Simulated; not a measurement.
# BrH2NSi: search for lower mean-field states from a Python script

Aim: a search for lower mean-field states, for BrH2NSi, run from a script.

Computed with an electronic-structure code through its Python package. Level of theory: Hartree-Fock/def2-SVP.

## Step 1: The structure

Bond lengths: N1–Si2 1.654 Å, Si2–Br3 2.182 Å, N1–H4 1.079 Å, N1–H5 1.020 Å. Angles: N1–Si2–Br3 102.8°, Si2–N1–H4 110.8°, Si2–N1–H5 114.4°, H4–N1–H5 103.4°.

The script holds or builds the structure itself.

## Step 2: The code

Contents of brh2nsi_states.py:

```python
"""Restricted and unrestricted solutions of BrH2NSi, stretched and not."""

from dataclasses import dataclass

import dft as az
import numpy as np


@dataclass(frozen=True)
class Options:
    basis: str = "def2-SVP"
    functional: str = "hf"


cfg = Options()

GEOMETRY = """
N    -0.75240    0.29570   -0.28360
Si   -0.31180   -0.70050    0.96100
Br    1.85030   -0.85710    0.71240
H    -0.23290    1.23960   -0.22180
H    -0.50330   -0.05130   -1.20940
"""

mol = az.Crystal.molecule()
for line in GEOMETRY.strip().splitlines():
    symbol, *xyz = line.split()
    mol = mol.atom(symbol, [float(v) for v in xyz])
symbols = [site.symbol for site in mol.cartesian_sites]

start = np.array([site.position_ang for site in mol.cartesian_sites])
for factor in [1.0, 1.5]:
    xyz = (start - start.mean(axis=0)) * factor
    scaled = az.Crystal.molecule()
    for symbol, place in zip(symbols, xyz):
        scaled = scaled.atom(symbol, place.tolist())
    job = (
        scaled.calculation()
        .basis(gaussian=cfg.basis)
        .functional(cfg.functional)
        .spin("collinear")
    )
    for search in ("off", "standard"):
        try:
            r = job.scf(lower_state_search=search).run().report
        except az.DftError as error:
            print(f"x{factor} search {search}: {type(error).__name__}")
            continue
        state = r["mean_field"]["state"]
        print(f"all distances x{factor}, search {search:8s} E = {r['free_energy_ev']:.5f} eV  <S^2> = {abs(state['spin_squared']):.3f}  other states met: {len(r['mean_field']['others'])}")
```

## Step 3: What the engine is handed

The engine receives this input (first run):

```yaml
crystal:
  periodic: [false, false, false]
  atoms:
    - { symbol: "N", position_ang: [-0.76238, 0.31042000000000003, -0.27532000000000006] }
    - { symbol: Si, position_ang: [-0.32178, -0.6857800000000001, 0.9692799999999999] }
    - { symbol: Br, position_ang: [1.84032, -0.84238, 0.72068] }
    - { symbol: H, position_ang: [-0.24288, 1.25432, -0.21352000000000002] }
    - { symbol: H, position_ang: [-0.51328, -0.03658, -1.20112] }
basis:
  gaussian:
    orbitals: def2-SVP
hamiltonian:
  xc: hf
magnetization:
  spin_polarized: true
scf:
  lower_state_search: "off"
```

## Step 4: Running it

On the command line:

```
python brh2nsi_states.py
```

Log:

```text
all distances x1.0, search off      E = -79362.63213 eV  <S^2> = 0.000  other states met: 0
all distances x1.0, search standard E = -79362.67440 eV  <S^2> = 0.259  other states met: 2
all distances x1.5, search off      E = -79352.51007 eV  <S^2> = 0.000  other states met: 0
all distances x1.5, search standard E = -79354.36523 eV  <S^2> = 2.350  other states met: 10
```

Wall time 32 s (1 thread of Arm Neoverse V1, shared host); peak memory 0.28 GiB.

## Step 5: What changed from run to run

The engine's inputs for the other runs:

Run 2, against run 1:

```diff
@@ -17 +17 @@
-  lower_state_search: "off"
+  lower_state_search: standard
```

Run 3, against run 1:

```diff
@@ -4,5 +4,5 @@
-    - { symbol: "N", position_ang: [-0.76238, 0.31042000000000003, -0.27532000000000006] }
-    - { symbol: Si, position_ang: [-0.32178, -0.6857800000000001, 0.9692799999999999] }
-    - { symbol: Br, position_ang: [1.84032, -0.84238, 0.72068] }
-    - { symbol: H, position_ang: [-0.24288, 1.25432, -0.21352000000000002] }
-    - { symbol: H, position_ang: [-0.51328, -0.03658, -1.20112] }
+    - { symbol: "N", position_ang: [-1.14357, 0.46563000000000004, -0.4129800000000001] }
+    - { symbol: Si, position_ang: [-0.48267000000000004, -1.02867, 1.4539199999999999] }
+    - { symbol: Br, position_ang: [2.76048, -1.26357, 1.08102] }
+    - { symbol: H, position_ang: [-0.36432000000000003, 1.8814800000000003, -0.32028] }
+    - { symbol: H, position_ang: [-0.7699199999999999, -0.05487, -1.80168] }
```

Run 4, against run 1:

```diff
@@ -4,5 +4,5 @@
-    - { symbol: "N", position_ang: [-0.76238, 0.31042000000000003, -0.27532000000000006] }
-    - { symbol: Si, position_ang: [-0.32178, -0.6857800000000001, 0.9692799999999999] }
-    - { symbol: Br, position_ang: [1.84032, -0.84238, 0.72068] }
-    - { symbol: H, position_ang: [-0.24288, 1.25432, -0.21352000000000002] }
-    - { symbol: H, position_ang: [-0.51328, -0.03658, -1.20112] }
+    - { symbol: "N", position_ang: [-1.14357, 0.46563000000000004, -0.4129800000000001] }
+    - { symbol: Si, position_ang: [-0.48267000000000004, -1.02867, 1.4539199999999999] }
+    - { symbol: Br, position_ang: [2.76048, -1.26357, 1.08102] }
+    - { symbol: H, position_ang: [-0.36432000000000003, 1.8814800000000003, -0.32028] }
+    - { symbol: H, position_ang: [-0.7699199999999999, -0.05487, -1.80168] }
@@ -17 +17 @@
-  lower_state_search: "off"
+  lower_state_search: standard
```

## Step 6: Run by run

From the records of these 4 runs:

| run | search | energy from run 2 (eV) | <S²> | SCF cycles | CPU time (s) |
| --- | --- | --- | --- | --- | --- |
| 1 | off | 0.0423 | 0.00 | 12 | 0.81 |
| 2 | standard | 0.0000 | 0.26 | 56 | 3 |
| 3 | off | 10.1643 | 0.00 | 15 | 0.81 |
| 4 | standard | 8.3092 | 2.35 | 818 | 27 |

## Step 7: Outcome

| quantity | value |
| --- | --- |
| lower state found by the search | 0.042 eV lower at distances × 1.0; 1.855 eV lower at distances × 1.5 |
| runs compared | 4 |

Where bonds are stretched, a single start can end above the lowest mean-field state, which breaks spin symmetry. In CPU time, run 4 cost about 30 times as much as run 1. Notes:
- The count of other states can hold repeated and symmetry-equivalent ends of the search; scaling all distances is a test, and for more than two atoms no physical path.
- The geometry comes from a force field and isn't relaxed at this level.
